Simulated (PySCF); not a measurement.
# C₂H₈AsB: NMR shifts at several levels of theory

How much do the NMR shifts of C₂H₈AsB (`B[AsH]CC`) depend on the level of theory, and what does each level cost?

The runs use PySCF 2.14.0, with density-fitted response routines of our own; the level of theory stands in each step. All values are computed, except where a source is named. Atoms count from 0, in the outputs and in this text.

## 1. Starting geometry

12 atoms, charge 0, multiplicity 1; geometry from: GFN2-xTB. The atoms were then displaced at random by about 0.01 Å, so the start is not that level's minimum.

Bonds of the start (Å): B0–As1 2.00, As1–C2 2.02, C2–C3 1.48, B0–H4 1.16, B0–H5 1.14, As1–H6 1.51, C2–H7 1.09, C2–H8 1.07, C3–H9 1.11, C3–H10 1.08, C3–H11 1.11.

## 2. Relaxing the molecule at PBE0-D3(BJ)/def2-SVP

The job: settings as JSON, then the geometry in Å.

```
{"job": {"xc": "PBE0", "basis": "def2-SVP", "d3": "d3bj", "grid": 1, "shake": 0.01, "kind": "geom"}, "charge": 0, "multiplicity": 1}
B      2.462910    -0.313210     0.459130
As     0.810240     0.684730     0.994930
C     -0.570930    -0.431470     0.040350
C     -1.883320     0.244470    -0.000860
H      3.441570     0.263750     0.208760
H      2.458570    -1.455150     0.469710
H      0.918420     1.759000    -0.058150
H     -0.604020    -1.372150     0.584780
H     -0.212110    -0.650150    -0.945250
H     -2.645500    -0.388640    -0.502620
H     -1.862550     1.192730    -0.513510
H     -2.273600     0.437810     1.018420
```

On the command line:

```bash
$ OMP_NUM_THREADS=1 python probes_run.py task.json out
```

This one command runs all jobs of the session in turn.

The program printed:

```text
step   0  E = -2340.95774828  max force = 0.035934
step   1  E = -2340.96390430  max force = 0.006434
step   2  E = -2340.96420467  max force = 0.001932
step   3  E = -2340.96429510  max force = 0.001354
step   4  E = -2340.96434738  max force = 0.001517
step   5  E = -2340.96436623  max force = 0.000469
step   6  E = -2340.96437387  max force = 0.000409
optimisation converged
```

It took 32 s on 1 thread of Arm Neoverse V2, shared host; peak memory 0.45 GiB.

Relaxation path:

```tsv
step	energy from step 0 (eV)	largest force component (eV/Å)
0	0.0000	1.8478
1	-0.1675	0.3308
2	-0.1757	0.0993
3	-0.1781	0.0696
4	-0.1796	0.0780
5	-0.1801	0.0241
6	-0.1803	0.0210
```

Close pairs (by a distance rule), those that changed most:

```tsv
bond	before (Å)	after (Å)	change (Å)
B0–H5	1.142	1.209	+0.067
B0–H4	1.163	1.207	+0.044
C2–C3	1.477	1.519	+0.042
As1–C2	2.016	1.974	-0.042
B0–As1	2.004	1.965	-0.039
C2–H8	1.071	1.099	+0.028
C3–H10	1.078	1.102	+0.023
C2–H7	1.087	1.102	+0.014
```

The end geometry stands in the next job.

```tsv
at the end point	value
point group (found at 0.08 Å tolerance)	C1
rotational constants (GHz, main isotopes)	12.395, 2.632, 2.286
dipole moment (D)	1.42
```

## 3. Nuclear shieldings: PBE0/6-31G*

The job: settings as JSON, then the geometry in Å.

```
{"job": {"kind": "nmr", "xc": "PBE0", "basis": "6-31G*", "pop": true}, "charge": 0, "multiplicity": 1}
B      2.609694    -0.324693     0.380982
As     0.938338     0.652149     0.715334
C     -0.506156    -0.393902    -0.131704
C     -1.852801     0.303512    -0.049104
H      3.645426     0.288223     0.286575
H      2.622299    -1.531260     0.454828
H      1.054154     1.821057    -0.243853
H     -0.520762    -1.352173     0.411383
H     -0.233710    -0.616458    -1.173378
H     -2.644862    -0.316964    -0.497854
H     -1.844921     1.264802    -0.586961
H     -2.138440     0.511020     0.993614
```

Level: GIAO PBE0/6-31G* NMR shielding, non-relativistic, gas phase.

The program printed:

```text
coarse grid: 42648 points
cycle   1  E = -2340.9899115951  dE = -6.978e-01  |g| = 3.114e-01  |ddm| = 2.914e+00
cycle   2  E = -2340.9897343465  dE =  1.772e-04  |g| = 3.121e-01  |ddm| = 5.932e-01
cycle   3  E = -2341.0134496931  dE = -2.372e-02  |g| = 4.622e-02  |ddm| = 3.099e-01
cycle   4  E = -2341.0140386939  dE = -5.890e-04  |g| = 1.433e-02  |ddm| = 6.517e-02
cycle   5  E = -2341.0140968370  dE = -5.814e-05  |g| = 4.363e-03  |ddm| = 1.741e-02
cycle   6  E = -2341.0141026338  dE = -5.797e-06  |g| = 8.935e-04  |ddm| = 6.151e-03
final grid: 89680 points
cycle   7  E = -2341.0141323861  dE =  7.718e-08  |g| = 1.142e-03  |ddm| = 2.772e-03
cycle   8  E = -2341.0141321297  dE =  2.564e-07  |g| = 1.537e-03  |ddm| = 3.288e-03
cycle   9  E = -2341.0141327585  dE = -6.287e-07  |g| = 8.162e-05  |ddm| = 1.785e-03
cycle  10  E = -2341.0141327607  dE = -2.266e-09  |g| = 2.139e-05  |ddm| = 1.225e-04
cycle  11  E = -2341.0141327608  dE = -1.128e-10  |g| = 2.416e-06  |ddm| = 2.162e-05
converged SCF energy = -2341.0141327608

GIAO shielding tensors (ppm)
atom      isotropic    diamagn.    paramagn.     s11        s22        s33       span
  0 B       21.611     196.213    -174.602    -89.317     11.367    142.782    232.099
  1 As    1629.344    2877.741   -1248.397   1408.880   1638.861   1840.290    431.410
  2 C      177.752     245.339     -67.586    159.986    181.905    191.366     31.380
  3 C      178.126     246.234     -68.107    166.059    173.291    195.029     28.971
  4 H       22.570      28.421      -5.851     12.887     26.945     27.876     14.990
  5 H       22.595      29.639      -7.044     12.201     27.007     28.576     16.375
  6 H       27.563      29.603      -2.040     20.403     24.642     37.645     17.241
  7 H       30.145      30.502      -0.357     24.602     28.840     36.991     12.389
  8 H       29.552      30.547      -0.996     23.097     29.226     36.332     13.236
  9 H       30.614      28.840       1.773     25.539     28.180     38.122     12.583
 10 H       30.909      29.560       1.349     26.115     29.833     36.780     10.665
 11 H       30.623      29.139       1.484     26.668     29.107     36.093      9.425
```

Run time: 7.2 s. Hardware: 1 thread of Arm Neoverse V2, shared host; peak memory 0.49 GiB.

Shifts follow as δ = σ(reference) − σ, with reference shieldings (ppm) from runs at the same level and on the same kind of geometry: ¹H TMS 31.96, ¹³C TMS 194.1, ¹¹B BF3·OEt2 112.3, ⁷⁵As AsH3 2003. The references are single molecules in the gas phase. Shifts against hydride references such as AlH4− lie on their own scale. Atoms listed in one row are averaged.

```tsv
atoms	environment	σ (ppm)	δ (ppm)
C2	sp3 CH2 bonded to As	177.8	16.4
C3	methyl carbon	178.1	16.0
H4, H5	hydrogen on a boron bonded to As	22.58	9.38
H6	hydrogen on an arsenic bonded to C, B	27.56	4.40
H7, H8	hydrogen on an sp3 CH2 bonded to As	29.85	2.11
H9, H10, H11	hydrogen on a methyl carbon	30.72	1.25
B0	boron bonded to As, 2 H	21.6	90.6
As1	arsenic bonded to C, B, H	1629	374
```

The run also stored atomic charges by several schemes (e):

```tsv
atoms	Mulliken	IAO	Hirshfeld	ESP fit
B0	-0.03	-0.20	0.06	0.22
As1	-0.04	0.26	0.04	-0.29
C2	-0.43	-0.40	-0.09	0.11
C3	-0.53	-0.41	-0.10	-0.39
```

Mayer bond orders: B0–As1 1.25, As1–C2 0.96, C2–C3 1.00.

## 4. Nuclear shieldings: PBE0/def2-SVP

Same as in step 3 but for these lines:

```diff
@@ -1,2 +1,2 @@
-{"job": {"kind": "nmr", "xc": "PBE0", "basis": "6-31G*", "pop": true}, "charge": 0, "multiplicity": 1}
+{"job": {"kind": "nmr", "xc": "PBE0", "basis": "def2-SVP", "pop": true}, "charge": 0, "multiplicity": 1}
 B      2.609694    -0.324693     0.380982
```

With the program's defaults for keys left out, this is: GIAO PBE0/def2-SVP NMR shielding, non-relativistic, gas phase.

The program printed:

```text
coarse grid: 42648 points
cycle   1  E = -2340.9366808184  dE = -7.293e-01  |g| = 2.782e-01  |ddm| = 3.240e+00
cycle   2  E = -2340.9369145730  dE = -2.338e-04  |g| = 2.804e-01  |ddm| = 5.671e-01
cycle   3  E = -2340.9559674646  dE = -1.905e-02  |g| = 4.181e-02  |ddm| = 2.858e-01
cycle   4  E = -2340.9564322446  dE = -4.648e-04  |g| = 1.520e-02  |ddm| = 6.450e-02
cycle   5  E = -2340.9564989219  dE = -6.668e-05  |g| = 4.155e-03  |ddm| = 1.914e-02
cycle   6  E = -2340.9565042403  dE = -5.318e-06  |g| = 9.714e-04  |ddm| = 6.364e-03
final grid: 89680 points
cycle   7  E = -2340.9565232716  dE =  1.295e-07  |g| = 1.282e-03  |ddm| = 3.383e-03
cycle   8  E = -2340.9565228888  dE =  3.829e-07  |g| = 1.762e-03  |ddm| = 4.014e-03
cycle   9  E = -2340.9565237535  dE = -8.647e-07  |g| = 8.997e-05  |ddm| = 2.224e-03
cycle  10  E = -2340.9565237562  dE = -2.779e-09  |g| = 2.360e-05  |ddm| = 1.410e-04
cycle  11  E = -2340.9565237564  dE = -1.569e-10  |g| = 2.665e-06  |ddm| = 2.495e-05
converged SCF energy = -2340.9565237564

GIAO shielding tensors (ppm)
atom      isotropic    diamagn.    paramagn.     s11        s22        s33       span
  0 B       16.093     196.568    -180.474   -102.296      6.822    143.755    246.051
  1 As    1571.509    2876.220   -1304.710   1335.160   1579.024   1800.343    465.183
  2 C      178.372     246.854     -68.481    160.084    182.127    192.907     32.823
  3 C      178.814     243.340     -64.526    167.220    174.335    194.886     27.666
  4 H       21.929      28.702      -6.773     11.502     26.606     27.680     16.178
  5 H       21.918      29.719      -7.801     10.798     26.601     28.355     17.557
  6 H       27.011      29.732      -2.721     20.120     24.179     36.736     16.616
  7 H       29.745      31.386      -1.641     24.296     28.233     36.708     12.412
  8 H       29.075      31.755      -2.680     22.758     28.629     35.838     13.080
  9 H       30.069      27.999       2.070     25.009     27.272     37.925     12.917
 10 H       30.508      29.618       0.890     25.741     29.279     36.504     10.763
 11 H       30.195      29.065       1.130     26.165     28.593     35.826      9.661
```

It took 8.6 s on 1 thread of Arm Neoverse V2, shared host; peak memory 0.76 GiB.

This run: δ C2 15.3, C3 14.9, B0 94.6, As1 416, H4 9.42, H6 4.33 ppm (means over like atoms).

## 5. Nuclear shieldings: PBE0/def2-TZVP

Same as in step 4 but for these lines:

```diff
@@ -1,2 +1,2 @@
-{"job": {"kind": "nmr", "xc": "PBE0", "basis": "def2-SVP", "pop": true}, "charge": 0, "multiplicity": 1}
+{"job": {"kind": "nmr", "xc": "PBE0", "basis": "def2-TZVP", "pop": true}, "charge": 0, "multiplicity": 1}
 B      2.609694    -0.324693     0.380982
```

With the program's defaults for keys left out, this is: GIAO PBE0/def2-TZVP NMR shielding, non-relativistic, gas phase.

The program printed:

```text
coarse grid: 42648 points
cycle   1  E = -2341.3147955254  dE = -6.952e-01  |g| = 4.538e-01  |ddm| = 2.502e+00
cycle   2  E = -2341.3109927834  dE =  3.803e-03  |g| = 4.582e-01  |ddm| = 5.562e-01
cycle   3  E = -2341.3439710623  dE = -3.298e-02  |g| = 5.972e-02  |ddm| = 2.916e-01
cycle   4  E = -2341.3449066136  dE = -9.356e-04  |g| = 1.917e-02  |ddm| = 6.520e-02
cycle   5  E = -2341.3449981417  dE = -9.153e-05  |g| = 6.054e-03  |ddm| = 1.622e-02
cycle   6  E = -2341.3450083847  dE = -1.024e-05  |g| = 1.215e-03  |ddm| = 6.506e-03
cycle   7  E = -2341.3450088630  dE = -4.783e-07  |g| = 4.494e-04  |ddm| = 1.503e-03
final grid: 89680 points
cycle   8  E = -2341.3450380627  dE = -4.000e-08  |g| = 5.843e-04  |ddm| = 2.832e-03
cycle   9  E = -2341.3450379776  dE =  8.507e-08  |g| = 8.038e-04  |ddm| = 1.083e-03
cycle  10  E = -2341.3450381533  dE = -1.758e-07  |g| = 5.317e-05  |ddm| = 6.471e-04
cycle  11  E = -2341.3450381541  dE = -7.931e-10  |g| = 7.719e-06  |ddm| = 4.497e-05
converged SCF energy = -2341.3450381541

GIAO shielding tensors (ppm)
atom      isotropic    diamagn.    paramagn.     s11        s22        s33       span
  0 B        4.052     193.317    -189.265   -118.587     -6.704    137.448    256.035
  1 As    1477.612    2883.022   -1405.411   1214.358   1497.338   1721.140    506.782
  2 C      169.188     244.537     -75.349    149.644    172.922    185.000     35.356
  3 C      170.558     243.308     -72.750    158.234    165.131    188.310     30.076
  4 H       22.083      28.515      -6.433     11.569     26.611     28.068     16.499
  5 H       22.103      28.962      -6.859     10.895     26.672     28.743     17.847
  6 H       27.013      29.799      -2.786     20.304     24.309     36.426     16.122
  7 H       29.756      30.820      -1.065     24.479     28.428     36.359     11.881
  8 H       29.036      30.999      -1.962     22.881     28.803     35.426     12.545
  9 H       30.094      28.556       1.539     25.188     27.375     37.720     12.532
 10 H       30.578      29.392       1.186     25.988     29.324     36.422     10.434
 11 H       30.245      29.027       1.219     26.454     28.608     35.675      9.221
```

Run time: 18 s. Hardware: 1 thread of Arm Neoverse V2, shared host; peak memory 0.9 GiB.

In short: δ C2 17.5, C3 16.1, B0 98.6, As1 458, H4 9.39, H6 4.47 ppm (means over like atoms).

[end of part 1 of 2]
